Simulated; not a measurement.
# LuZrO3: one candidate of a structure search, part 3 of 3

The task: take a trial cell of LuZrO3 to zero force and stress.

DFT PBE, scalar-relativistic, plane waves, PAW.

### 4 Spin check on a coarse mesh

The input, input.yaml:

```yaml
crystal:
  lattice:
    - [2.8561829609, 1.6490180013, 2.6638670207]
    - [-2.8561829609, 1.6490180013, 2.6638670207]
    - [0.0, -3.2980360026, 2.6638670207]
  atoms:
    - { symbol: Lu, position: [0.8954477485, 0.8954477485, 0.8954477485] }
    - { symbol: Zr, position: [0.514857604, 0.514857604, 0.514857604], spin: 1.0 }
    - { symbol: O, position: [0.5437782307, 0.5437782307, 0.0213381761] }
    - { symbol: O, position: [0.0213381761, 0.5437782307, 0.5437782307] }
    - { symbol: O, position: [0.5437782307, 0.0213381761, 0.5437782307] }
basis:
  ecutwfc: 420
kpoints:
  mp_grid: { grid: [6, 6, 6] }
hamiltonian:
  xc: pbe
scf:
  occupations: { method: gaussian, width: 0.1 }
  lower_state_search: "off"
output:
  forces: true
  stress: true
  eigenvalues: true
  populations: true
magnetization:
  spin_polarized: true
```

Started as:

```console
dft run input.yaml --threads 1 --pin off --max-ram 2560MiB --backend cpu --events-out ev --progress --plain --runs-dir out
```

The log of the run, shortened:

```text
[...]
SCF converged after 19 iterations
Magnetization: -0.0000 μB (27.5000 up, 27.5000 down)
Absolute magnetization: 0.0000 μB (∫|ρ↑−ρ↓|, with the PAW one-centre terms)
Spin contamination: 0.0000 ħ² per cell (⟨S²⟩ above its minimum at these occupations)
[...]
        0.000000      -0.009884       0.000000
        0.000000       0.000000      -0.040463
  P = ⅓ Tr σ = -0.0201 GPa (-0.201 kbar)
--- Band table (eV; the first three rows and the last of 64) ---
[...]
--- Löwdin populations: 5 sites ---
  site symbol       q [e]    m [muB]
     0     Lu     24.0313    -0.0000
     1     Zr     10.8252    -0.0000
     2      O      6.6580     0.0000
     3      O      6.6580     0.0000
     4      O      6.6580     0.0000
  spilling = 0.003084 (of n_electrons = 55.000000)
```

Run time: 50 s. Hardware: 1 thread of Arm Neoverse V1, shared host; peak memory 0.41 GiB.

By site:

```
atom  Löwdin electrons
 Lu1             24.03
 Zr2             10.83
  O3              6.66
  O4              6.66
  O5              6.66
```

The Löwdin counts miss 0.17 of the 55 electrons, which the atomic orbitals do not span, so they are no charges.

The same cell is solved with trial moments on Zr. The largest site moment that stays is 0.00 μB and the cell's total 0.00 μB. The workflow keeps spin only above 0.25 μB on a site, so the next run goes without spin.

### 5 Final relaxation

The end of the coarse run is made exact in the group found at a tolerance of 0.06 Å and reduced to its primitive cell.

The input, input.yaml:

```yaml
crystal:
  lattice:
    - [2.8561829609, 1.6490180013, 2.6638670207]
    - [-2.8561829609, 1.6490180013, 2.6638670207]
    - [0.0, -3.2980360026, 2.6638670207]
  atoms:
    - { symbol: Lu, position: [0.8954477485, 0.8954477485, 0.8954477485] }
    - { symbol: Zr, position: [0.514857604, 0.514857604, 0.514857604] }
    - { symbol: O, position: [0.5437782307, 0.5437782307, 0.0213381761] }
    - { symbol: O, position: [0.0213381761, 0.5437782307, 0.5437782307] }
    - { symbol: O, position: [0.5437782307, 0.0213381761, 0.5437782307] }
basis:
  ecutwfc: 420
kpoints:
  mp_grid: { grid: [12, 12, 12] }
hamiltonian:
  xc: pbe
scf:
  occupations: { method: gaussian, width: 0.1 }
output:
  forces: true
  stress: true
  eigenvalues: true
relax:
  adjacent_minimum: "off"
  f_tol: 0.01
  max_steps: 80
  cell: { stress_tol: 0.05 }
```

Started as:

```console
dft run input.yaml --threads 1 --pin off --max-ram 2560MiB --backend cpu --events-out ev --progress --plain --runs-dir out
```

The log of the run:

```text
Warning: RAYON_NUM_THREADS=1 ignored (pool sized by the plan → 1); use --threads N
[... 10 set-up lines as earlier in the session ...]
Crystal: 5 atoms, lattice volume = 75.279 Å³
Basis set: ecut = 420 eV, 1479 PW (Γ), exchange–correlation on 60×60×60 points (8 copies of the dense FFT grid, shifted against one another)
Bands: 33, of which v1, the nominal top of the filled ones, is band 28 counted from 1 (27 counted from 0)
[... 1 set-up line as earlier in the session ...]
Space group: R3m (ITA 160), of the structure as read, at distance tolerance 4.2e-5 Å
k-points: 189 of 1728 (time reversal used)
[... 10 set-up lines as earlier in the session ...]
SCF iter   1: F=—  HF=-20625.364080 eV  |F-HF|=—  |Δ(HF+E_count)|=         —  Δρ=6.97e-3  dr2=5.32e-2  ethr=1.77e-3  ⟨swp⟩=5.1  Hψ=28079  notcnv=0
preconditioner: auto → LDOS  [metal: Δε(μ)=0.027 eV  Ē_g=14.788 eV  σ=0.100 eV  W_gap=0.15  n_scr=20 (ndim 8)  ℏωp=30.6 eV  f_vac=0.055  D(μ)=2.07/eV (n_scr^D=18)  β→1.0]
SCF iter   2: F=—  HF=-20625.354011 eV  |F-HF|=—  |Δ(HF+E_count)|=   1.01e-2  Δρ=3.56e-3  dr2=1.00e-2  ethr=9.67e-5  ⟨swp⟩=3.0  Hψ=14561  notcnv=0  defer=187
SCF iter   3: F=—  HF=-20625.356674 eV  |F-HF|=—  |Δ(HF+E_count)|=   2.66e-3  Δρ=3.03e-3  dr2=7.44e-3  ethr=1.82e-5  ⟨swp⟩=3.6  Hψ=15316  notcnv=0  defer=187
SCF iter   4: F=—  HF=-20625.355101 eV  |F-HF|=—  |Δ(HF+E_count)|=   1.57e-3  Δρ=8.69e-4  dr2=7.78e-4  ethr=1.35e-5  ⟨swp⟩=2.2  Hψ=11775  notcnv=0  defer=188
SCF iter   5: F=—  HF=-20625.355048 eV  |F-HF|=—  |Δ(HF+E_count)|=   5.28e-5  Δρ=5.26e-4  dr2=1.83e-4  ethr=1.41e-6  ⟨swp⟩=3.0  Hψ=13605  notcnv=0  defer=187
SCF iter   6: F=—  HF=-20625.354952 eV  |F-HF|=—  |Δ(HF+E_count)|=   9.60e-5  Δρ=1.61e-4  dr2=2.73e-5  ethr=3.33e-7  ⟨swp⟩=3.0  Hψ=14524  notcnv=0  defer=186
SCF iter   7: F=—  HF=-20625.354976 eV  |F-HF|=—  |Δ(HF+E_count)|=   2.38e-5  Δρ=4.77e-5  dr2=2.33e-6  ethr=4.96e-8  ⟨swp⟩=2.2  Hψ=10822  notcnv=0  defer=186
SCF iter   8: F=—  HF=-20625.354975 eV  |F-HF|=—  |Δ(HF+E_count)|=   2.53e-7  Δρ=1.57e-5  dr2=1.98e-7  ethr=4.24e-9  ⟨swp⟩=2.3  Hψ=11110  notcnv=0  defer=186
SCF iter   9: F=-20625.354975 eV  HF=-20625.354975 eV  |F-HF|=1.42e-8  |Δ(HF+E_count)|=   8.34e-8  Δρ=7.81e-6  dr2=3.57e-8  ethr=1.82e-10  ⟨swp⟩=11.8  Hψ=39460  notcnv=0
SCF 1 converged in 9 iterations: F = -20625.354975 eV  dr2 = 3.57e-8
relax step   1: F+E_penalty+E_count = -20625.35497534 eV  Δ(F+E_penalty+E_count) = +0.000e0 eV  max|allowed force component| = 6.685e-2 eV/Å  Δτ_max = 0.0000 Å  P = +0.000 GPa  Ω = 75.279 Å³  (9 SCF iters, dr2 threshold 1.00e-7 eV, accepted)
Crystal: 5 atoms, lattice volume = 75.280 Å³
[... 2 set-up lines as earlier in the session ...]
iter 1 solved again at ethr=3.85e-7 eV; its pass at ethr=3.10e-3 eV (dr2=2.12e-4 eV) is discarded
SCF iter   1: F=—  HF=-20625.355093 eV  |F-HF|=—  |Δ(HF+E_count)|=         —  Δρ=5.17e-4  dr2=2.13e-4  ethr=3.85e-7  ⟨swp⟩=2.9  Hψ=35682  notcnv=0
preconditioner: auto → LDOS  [metal: Δε(μ)=0.013 eV  Ē_g=14.753 eV  σ=0.100 eV  W_gap=0.07  n_scr=20 (ndim 8)  ℏωp=30.6 eV  f_vac=0.083  D(μ)=2.07/eV (n_scr^D=18)  β→1.0]
SCF iter   2: F=—  HF=-20625.355148 eV  |F-HF|=—  |Δ(HF+E_count)|=   5.52e-5  Δρ=5.55e-4  dr2=2.34e-4  ethr=3.85e-7  ⟨swp⟩=2.2  Hψ=11544  notcnv=0
SCF iter   3: F=—  HF=-20625.355079 eV  |F-HF|=—  |Δ(HF+E_count)|=   6.96e-5  Δρ=8.66e-5  dr2=4.73e-6  ethr=3.85e-7  ⟨swp⟩=2.0  Hψ=11136  notcnv=0
SCF iter   4: F=—  HF=-20625.355077 eV  |F-HF|=—  |Δ(HF+E_count)|=   1.79e-6  Δρ=3.81e-5  dr2=1.10e-6  ethr=8.60e-9  ⟨swp⟩=3.3  Hψ=15323  notcnv=0
SCF iter   5: F=—  HF=-20625.355077 eV  |F-HF|=—  |Δ(HF+E_count)|=   3.13e-7  Δρ=1.59e-5  dr2=2.01e-7  ethr=5.08e-10  ⟨swp⟩=9.4  Hψ=41876  notcnv=0
SCF iter   6: F=-20625.355077 eV  HF=-20625.355077 eV  |F-HF|=3.74e-8  |Δ(HF+E_count)|=   8.90e-8  Δρ=6.38e-6  dr2=6.32e-8  ethr=3.66e-10  ⟨swp⟩=6.2  Hψ=30713  notcnv=0
SCF 2 converged in 6 iterations: F = -20625.355077 eV  dr2 = 6.32e-8
relax step   2: F+E_penalty+E_count = -20625.35507658 eV  Δ(F+E_penalty+E_count) = -1.012e-4 eV  max|allowed force component| = 3.151e-2 eV/Å  Δτ_max = 0.0035 Å  P = -0.014 GPa  Ω = 75.280 Å³  energy of the carried Pulay correction = -1.470e-6 eV  (6 SCF iters, dr2 threshold 2.79e-7 eV, accepted)
Crystal: 5 atoms, lattice volume = 75.236 Å³
iter 1 solved again at ethr=1.33e-7 eV; its pass at ethr=3.10e-3 eV (dr2=7.32e-5 eV) is discarded
SCF iter   1: F=—  HF=-20625.355084 eV  |F-HF|=—  |Δ(HF+E_count)|=         —  Δρ=4.06e-4  dr2=8.11e-5  ethr=1.33e-7  ⟨swp⟩=3.5  Hψ=38652  notcnv=0
preconditioner: auto → LDOS  [metal: Δε(μ)=0.008 eV  Ē_g=14.759 eV  σ=0.100 eV  W_gap=0.04  n_scr=20 (ndim 8)  ℏωp=30.6 eV  f_vac=0.082  D(μ)=2.06/eV (n_scr^D=18)  β→1.0]
SCF iter   2: F=—  HF=-20625.355110 eV  |F-HF|=—  |Δ(HF+E_count)|=   2.57e-5  Δρ=1.69e-4  dr2=1.95e-5  ethr=1.33e-7  ⟨swp⟩=2.0  Hψ=11133  notcnv=0
SCF iter   3: F=—  HF=-20625.355103 eV  |F-HF|=—  |Δ(HF+E_count)|=   6.20e-6  Δρ=7.53e-5  dr2=3.52e-6  ethr=3.54e-8  ⟨swp⟩=3.2  Hψ=14855  notcnv=0
SCF iter   4: F=—  HF=-20625.355101 eV  |F-HF|=—  |Δ(HF+E_count)|=   2.00e-6  Δρ=2.30e-5  dr2=3.71e-7  ethr=6.39e-9  ⟨swp⟩=3.0  Hψ=13751  notcnv=0
SCF iter   5: F=—  HF=-20625.355101 eV  |F-HF|=—  |Δ(HF+E_count)|=   1.50e-7  Δρ=9.03e-6  dr2=9.11e-8  ethr=1.13e-10  ⟨swp⟩=8.7  Hψ=41274  notcnv=0
SCF iter   6: F=-20625.355101 eV  HF=-20625.355101 eV  |F-HF|=9.69e-9  |Δ(HF+E_count)|=   1.54e-8  Δρ=4.72e-6  dr2=2.27e-8  ethr=1.13e-10  ⟨swp⟩=5.6  Hψ=29270  notcnv=0
SCF 3 converged in 6 iterations: F = -20625.355101 eV  dr2 = 2.27e-8
relax step   3: F+E_penalty+E_count = -20625.35510136 eV  Δ(F+E_penalty+E_count) = -2.478e-5 eV  max|allowed force component| = 5.979e-2 eV/Å  Δτ_max = 0.0032 Å  P = +0.114 GPa  Ω = 75.236 Å³  energy of the carried Pulay correction = +1.402e-4 eV  (6 SCF iters, dr2 threshold 6.21e-8 eV, rejected (line search))
Crystal: 5 atoms, lattice volume = 75.317 Å³
iter 1 solved again at ethr=7.49e-8 eV; its pass at ethr=3.10e-3 eV (dr2=4.12e-5 eV) is discarded
SCF iter   1: F=—  HF=-20625.355010 eV  |F-HF|=—  |Δ(HF+E_count)|=         —  Δρ=2.57e-4  dr2=4.43e-5  ethr=7.49e-8  ⟨swp⟩=3.3  Hψ=38296  notcnv=0
preconditioner: auto → LDOS  [metal: Δε(μ)=0.011 eV  Ē_g=14.754 eV  σ=0.100 eV  W_gap=0.06  n_scr=20 (ndim 8)  ℏωp=30.6 eV  f_vac=0.082  D(μ)=2.07/eV (n_scr^D=18)  β→1.0]
SCF iter   2: F=—  HF=-20625.355044 eV  |F-HF|=—  |Δ(HF+E_count)|=   3.43e-5  Δρ=1.46e-4  dr2=1.95e-5  ethr=7.49e-8  ⟨swp⟩=2.0  Hψ=11131  notcnv=0
SCF iter   3: F=—  HF=-20625.355041 eV  |F-HF|=—  |Δ(HF+E_count)|=   2.99e-6  Δρ=4.88e-5  dr2=1.73e-6  ethr=3.55e-8  ⟨swp⟩=2.3  Hψ=11177  notcnv=0
SCF iter   4: F=—  HF=-20625.355039 eV  |F-HF|=—  |Δ(HF+E_count)|=   1.99e-6  Δρ=1.05e-5  dr2=6.12e-8  ethr=3.15e-9  ⟨swp⟩=2.9  Hψ=12125  notcnv=0
SCF iter   5: F=—  HF=-20625.355039 eV  |F-HF|=—  |Δ(HF+E_count)|=   1.32e-8  Δρ=4.49e-6  dr2=1.06e-8  ethr=1.11e-10  ⟨swp⟩=2.9  Hψ=15531  notcnv=0
SCF iter   6: F=—  HF=-20625.355039 eV  |F-HF|=—  |Δ(HF+E_count)|=   1.35e-9  Δρ=2.33e-6  dr2=4.79e-9  ethr=1.93e-11  ⟨swp⟩=3.0  Hψ=13521  notcnv=0
SCF iter   7: F=—  HF=-20625.355039 eV  |F-HF|=—  |Δ(HF+E_count)|=   2.35e-9  Δρ=9.24e-7  dr2=8.76e-10  ethr=8.72e-12  ⟨swp⟩=2.9  Hψ=13993  notcnv=0
SCF iter   8: F=—  HF=-20625.355039 eV  |F-HF|=—  |Δ(HF+E_count)|=  3.64e-11  Δρ=3.17e-7  dr2=1.14e-10  ethr=1.59e-12  ⟨swp⟩=2.6  Hψ=12214  notcnv=0
SCF iter   9: F=-20625.355039 eV  HF=-20625.355039 eV  |F-HF|=0.00e0  |Δ(HF+E_count)|=  2.18e-11  Δρ=6.82e-8  dr2=4.75e-12  ethr=1.00e-12  ⟨swp⟩=6.7  Hψ=35110  notcnv=0
SCF 4 converged in 9 iterations: F = -20625.355039 eV  dr2 = 4.75e-12
relax step   4: F+E_penalty+E_count = -20625.35503913 eV  Δ(F+E_penalty+E_count) = +3.745e-5 eV  max|allowed force component| = 7.621e-3 eV/Å  Δτ_max = 0.0014 Å  P = -0.040 GPa  Ω = 75.317 Å³  energy of the carried Pulay correction = -1.217e-4 eV  (9 SCF iters, accepted)
Crystal: 5 atoms, lattice volume = 75.291 Å³
iter 1 solved again at ethr=4.16e-9 eV; its pass at ethr=3.10e-3 eV (dr2=2.29e-6 eV) is discarded
SCF iter   1: F=—  HF=-20625.355082 eV  |F-HF|=—  |Δ(HF+E_count)|=         —  Δρ=4.61e-5  dr2=1.94e-6  ethr=4.16e-9  ⟨swp⟩=2.1  Hψ=35635  notcnv=0
preconditioner: auto → LDOS  [metal: Δε(μ)=0.012 eV  Ē_g=14.756 eV  σ=0.100 eV  W_gap=0.07  n_scr=20 (ndim 8)  ℏωp=30.6 eV  f_vac=0.082  D(μ)=2.07/eV (n_scr^D=18)  β→1.0]
SCF iter   2: F=—  HF=-20625.355125 eV  |F-HF|=—  |Δ(HF+E_count)|=   4.23e-5  Δρ=4.20e-5  dr2=1.01e-6  ethr=3.52e-9  ⟨swp⟩=2.0  Hψ=11293  notcnv=0
SCF iter   3: F=—  HF=-20625.355124 eV  |F-HF|=—  |Δ(HF+E_count)|=   1.89e-7  Δρ=1.41e-5  dr2=1.34e-7  ethr=1.84e-9  ⟨swp⟩=2.2  Hψ=11843  notcnv=0
SCF iter   4: F=—  HF=-20625.355124 eV  |F-HF|=—  |Δ(HF+E_count)|=   3.46e-8  Δρ=5.94e-6  dr2=2.14e-8  ethr=2.43e-10  ⟨swp⟩=3.1  Hψ=14569  notcnv=0
SCF iter   5: F=-20625.355124 eV  HF=-20625.355124 eV  |F-HF|=1.29e-9  |Δ(HF+E_count)|=   4.87e-9  Δρ=1.67e-6  dr2=2.67e-9  ethr=1.33e-11  ⟨swp⟩=7.0  Hψ=35032  notcnv=0
SCF 5 converged in 5 iterations: F = -20625.355124 eV  dr2 = 2.67e-9
relax step   5: F+E_penalty+E_count = -20625.35512428 eV  Δ(F+E_penalty+E_count) = -8.515e-5 eV  max|allowed force component| = 9.495e-4 eV/Å  Δτ_max = 0.0001 Å  P = +0.021 GPa  Ω = 75.291 Å³  energy of the carried Pulay correction = -3.902e-5 eV  (5 SCF iters, dr2 threshold 7.30e-9 eV, accepted)
Initial wavefunctions: pseudopotential atomic-orbital guess (no wavefunctions were taken with the density)
iter 1 solved again at ethr=1.19e-7 eV; its pass at ethr=3.10e-3 eV (dr2=6.52e-5 eV) is discarded
SCF iter   1: F=—  HF=-20625.355139 eV  |F-HF|=—  |Δ(HF+E_count)|=         —  Δρ=1.23e-5  dr2=2.31e-8  ethr=1.19e-7  ⟨swp⟩=4.4  Hψ=53222  notcnv=0
eigensolver tolerance schedule: the retry pair's looser diagonalisation over-reported the residual by 2818.76 of it (diagonalisation noise at 0.12 of the residual, at the tolerance the schedule requests for it); recorded, not acted on — ethr = c·dr2/N_el stays at c = 1.0e-1
preconditioner: auto → LDOS  [metal: Δε(μ)=0.012 eV  Ē_g=14.755 eV  σ=0.100 eV  W_gap=0.07  n_scr=20 (ndim 8)  ℏωp=30.6 eV  f_vac=0.082  D(μ)=2.07/eV (n_scr^D=18)  β→1.0]
SCF iter   2: F=—  HF=-20625.355183 eV  |F-HF|=—  |Δ(HF+E_count)|=   4.36e-5  Δρ=1.21e-5  dr2=2.91e-8  ethr=4.21e-11  ⟨swp⟩=4.0  Hψ=21428  notcnv=0
SCF iter   3: F=—  HF=-20625.355183 eV  |F-HF|=—  |Δ(HF+E_count)|=   1.29e-8  Δρ=6.22e-6  dr2=7.52e-9  ethr=4.21e-11  ⟨swp⟩=2.9  Hψ=12909  notcnv=0
SCF iter   4: F=—  HF=-20625.355183 eV  |F-HF|=—  |Δ(HF+E_count)|=   2.42e-9  Δρ=4.80e-6  dr2=4.44e-9  ethr=1.37e-11  ⟨swp⟩=2.8  Hψ=12168  notcnv=0
SCF iter   5: F=—  HF=-20625.355183 eV  |F-HF|=—  |Δ(HF+E_count)|=   3.65e-9  Δρ=1.42e-6  dr2=7.13e-10  ethr=8.07e-12  ⟨swp⟩=2.7  Hψ=12106  notcnv=0
SCF iter   6: F=—  HF=-20625.355183 eV  |F-HF|=—  |Δ(HF+E_count)|=  5.46e-10  Δρ=1.94e-6  dr2=6.15e-10  ethr=1.30e-12  ⟨swp⟩=2.9  Hψ=15373  notcnv=0
SCF iter   7: F=—  HF=-20625.355183 eV  |F-HF|=—  |Δ(HF+E_count)|=  5.09e-10  Δρ=7.13e-7  dr2=8.96e-11  ethr=1.12e-12  ⟨swp⟩=1.3  Hψ=6997  notcnv=0
SCF iter   8: F=-20625.355183 eV  HF=-20625.355183 eV  |F-HF|=7.28e-12  |Δ(HF+E_count)|=  9.46e-11  Δρ=4.98e-8  dr2=1.36e-12  ethr=1.00e-12  ⟨swp⟩=6.0  Hψ=31752  notcnv=0
SCF 6 converged in 8 iterations: F = -20625.355183 eV  dr2 = 1.36e-12
relax step   6: F+E_penalty+E_count = -20625.35518285 eV  Δ(F+E_penalty+E_count) = -5.856e-5 eV  max|allowed force component| = 9.594e-4 eV/Å  Δτ_max = 0.0000 Å  P = +0.022 GPa  Ω = 75.291 Å³  stress off target by 2.77e-2 GPa  SCF on the basis re-selected at this cell (its energy is not comparable with the rows above)  (8 SCF iters)
basis re-selected at this cell: Δ(F+E_penalty+E_count) = -5.856e-5 eV, ΔP = +0.001 GPa vs the last step (what re-selecting the basis moved, of the pressure what is left beyond the Pulay correction that the steps carried, after the strain that the cell walked since its last selection, with what the two solves' SCF thresholds leave and, on support functions, any second-order correction that the steps lacked; it is no measure of the basis error at this ecutwfc). This SCF's stress stands 2.77e-2 GPa from its target on what of the cell is left free (relax.cell.stress_tol is 5.00e-2 GPa) and its largest allowed force component is 9.59e-4 eV/Å (relax.f_tol is 1.00e-2 eV/Å): within both
SCF converged after 8 iterations
Free energy (F): -20625.355183 eV
Harris-Foulkes:  -20625.355183 eV  (|F-HF|=7.28e-12)
Internal energy: -20625.344839 eV  (E = F + TS)
E sigma→0 (E₀):  -20625.350011 eV
Entropy (-TS):   -0.010344 eV (-2.069 meV/atom)
Fermi energy:    13.401859 eV
--- Per-component energies (eV) ---
  E_band       = -149.679550
  E_kinetic    = 1279.500519
  E_local      = -9091.620246  (includes V_loc(G=0)·N_el)
  E_nonlocal   = 797.564107
  E_hartree    = 3715.722814
  E_xc         = -603.520991
  E_vxc        = -734.689245  (∫ρ·V_xc dr)
  E_paw        = -10800.717517  (= ΣΔE_a)
  E_vpaw       = 168.112413  (= ΣTr[D̂ρ^β])
  E_aug_tail   = 0.007306  (compensation charges beyond the density's cutoff)
  E_ewald      = -5922.280831
  E_smearing   = -0.010344  (= −TS)
  E_closure    = -0.000000  (closes the sum)
  Σ components = -20625.355183   (vs F -20625.355183, Δ=0.00e0)
--- Forces (eV/Å), atoms counted from 1 ---
  atom   1  Lu     0.00000000    -0.00000000    -0.00008994
  atom   2  Zr     0.00000000     0.00000000     0.00091673
  atom   3  O     -0.00000000     0.00095936    -0.00027494
  atom   4  O     -0.00083083    -0.00047968    -0.00027494
  atom   5  O      0.00083083    -0.00047968    -0.00027494
  max |Σ_I F_I| component: 1.97e-6 eV/Å
--- Stress (GPa, compression-positive) ---
        0.018976      -0.000000      -0.000000
       -0.000000       0.018976      -0.000000
       -0.000000      -0.000000       0.027710
  P = ⅓ Tr σ = 0.0219 GPa (0.219 kbar)
--- Band table (eV; the first three rows and the last of 189) ---
  k-point 0: bands = ["-44.6769", "-37.0713", "-15.5870", "-15.5331", "-15.5331", "-15.2011", "-15.2011", "-15.0903", "-7.1975", "-6.7272", "-6.7272", "6.5140", "6.5140", "6.5405", "6.5452", "6.5452", "6.5538", "6.6127", "7.1234", "7.1250", "7.1250", "7.5688", "7.5688", "8.3888", "8.8716", "8.9605", "8.9605", "11.8732", "13.3972", "13.3972", "13.6330", "15.1860", "15.1860"]
  k-point 1: bands = ["-44.6769", "-37.0711", "-15.5973", "-15.5331", "-15.5321", "-15.2096", "-15.2010", "-15.0905", "-7.1685", "-6.7296", "-6.6914", "6.5015", "6.5133", "6.5236", "6.5429", "6.5559", "6.5577", "6.6110", "7.0657", "7.1110", "7.1399", "7.5287", "7.5741", "8.3350", "8.8185", "8.8607", "8.9561", "11.9944", "13.3716", "13.5162", "13.7021", "15.1859", "15.2149"]
  k-point 2: bands = ["-44.6767", "-37.0706", "-15.6254", "-15.5346", "-15.5295", "-15.2300", "-15.2008", "-15.0921", "-7.1002", "-6.7362", "-6.5803", "6.4559", "6.4911", "6.5104", "6.5375", "6.5618", "6.5676", "6.6073", "6.9156", "7.0785", "7.1765", "7.4248", "7.5841", "8.1375", "8.6806", "8.6846", "8.9456", "12.3045", "13.3421", "13.8346", "13.8976", "15.2157", "15.3080"]
  k-point 188: bands = ["-44.6752", "-37.0633", "-15.9025", "-15.7212", "-15.7212", "-15.2300", "-15.2300", "-15.0708", "-5.9355", "-5.9355", "-5.9329", "5.4961", "5.7661", "5.7894", "5.7894", "6.1539", "6.1539", "6.5610", "6.5610", "6.6062", "6.6271", "6.7391", "6.7409", "6.7409", "8.7192", "8.7192", "9.3962", "13.9372", "14.9832", "14.9832", "15.8985", "15.9568", "15.9568"]
--- Relaxed structure (5 steps of the walk, 4 accepted, 1 SCFs on fresh bases) ---
  F+E_penalty+E_count = -20625.35518285 eV   max|allowed force component| = 9.594e-4 eV/Å   (the final SCF, on the basis selected at the relaxed cell)
  cell:  # Å, volume = 75.2913 Å³
    - [2.8567503322673313, 1.6493455733420965, 2.663235437579903]
    - [-2.8567503322673313, 1.6493455733420965, 2.663235437579903]
    - [-1.7413518424463842e-35, -3.298691146684193, 2.663235437579903]
  atoms:
    - { symbol: Lu, position: [0.8955329087761426, 0.8955329087761426, 0.8955329087761426] }
    - { symbol: Zr, position: [0.5142969480346397, 0.5142969480346397, 0.5142969480346397] }
    - { symbol: O, position: [0.5440294470163283, 0.5440294470163283, 0.021311239156560857] }
    - { symbol: O, position: [0.021311239156560746, 0.5440294470163284, 0.5440294470163283] }
    - { symbol: O, position: [0.5440294470163284, 0.021311239156560746, 0.5440294470163283] }
```

It took 7.3 min on 1 thread of Arm Neoverse V1, shared host; peak memory 0.62 GiB.

Relaxation path:

| step | E - E(step 1) (eV/cell) | largest force component (eV/Å) | pressure (GPa) | volume (Å³) |
| --- | --- | --- | --- | --- |
| 1 | 0.0000 | 0.0668 | 0.00 | 75.28 |
| 2 | -0.0001 | 0.0315 | -0.01 | 75.28 |
| 3 | -0.0001 | 0.0598 | 0.11 | 75.24 |
| 4 | -0.0001 | 0.0076 | -0.04 | 75.32 |
| 5 | -0.0001 | 0.0009 | 0.02 | 75.29 |
| 6 | -0.0002 | 0.0010 | 0.02 | 75.29 |

Step 1 is the start. Step 6 repeats the geometry before it on a plane-wave basis chosen anew for that cell, so its energy need not be comparable with the rows above. Step 3 was tried and not accepted.

Lengths and angles in the start's conventional setting:

|  | before | after | change |
| --- | --- | --- | --- |
| a (Å) | 5.712 | 5.714 | 0.0 % |
| b (Å) | 5.712 | 5.714 | 0.0 % |
| c (Å) | 7.992 | 7.990 | 0.0 % |
| volume (Å³/atom) | 15.06 | 15.06 | 0.0 % |
| shortest distance (Å) | 2.077 | 2.075 | -0.1 % |
| space group (0.01 Å) | R3m | R3m | same |

Forces and stress were held to the start's 6 operations: a distortion of lower symmetry was not tested.

### 6 Results

This closing draws on all 3 parts. Changes of volume or cell count from the first structure of part 1.

| quantity | value |
| --- | --- |
| symmetry at the end (tolerance 0.05 Å) | space group R3m (No. 160) |
| conventional cell | a = 5.714 Å, b = 5.714 Å, c = 7.990 Å, α = 90.00°, β = 90.00°, γ = 120.00° |
| volume | 15.06 Å³/atom |
| energy over the elements (uncorrected; H, N, O, F and Cl as molecules) | -2.84 eV/atom |
| gap on the mesh | none (metal) |

In words: The space group R3m (No. 160) is kept, and the volume per atom grows by 36.1 % from the first guess. It lies below the elements, which doesn't yet make it stable: competing phases were not computed in this session. No finished test with a distortion of lower symmetry is shown, so the end may be a saddle point. Spin-orbit coupling is left out for Lu. A spin-polarised run here lost its starting moments, which speaks against magnetism, though one start doesn't rule it out. Other magnetic orders were not searched.
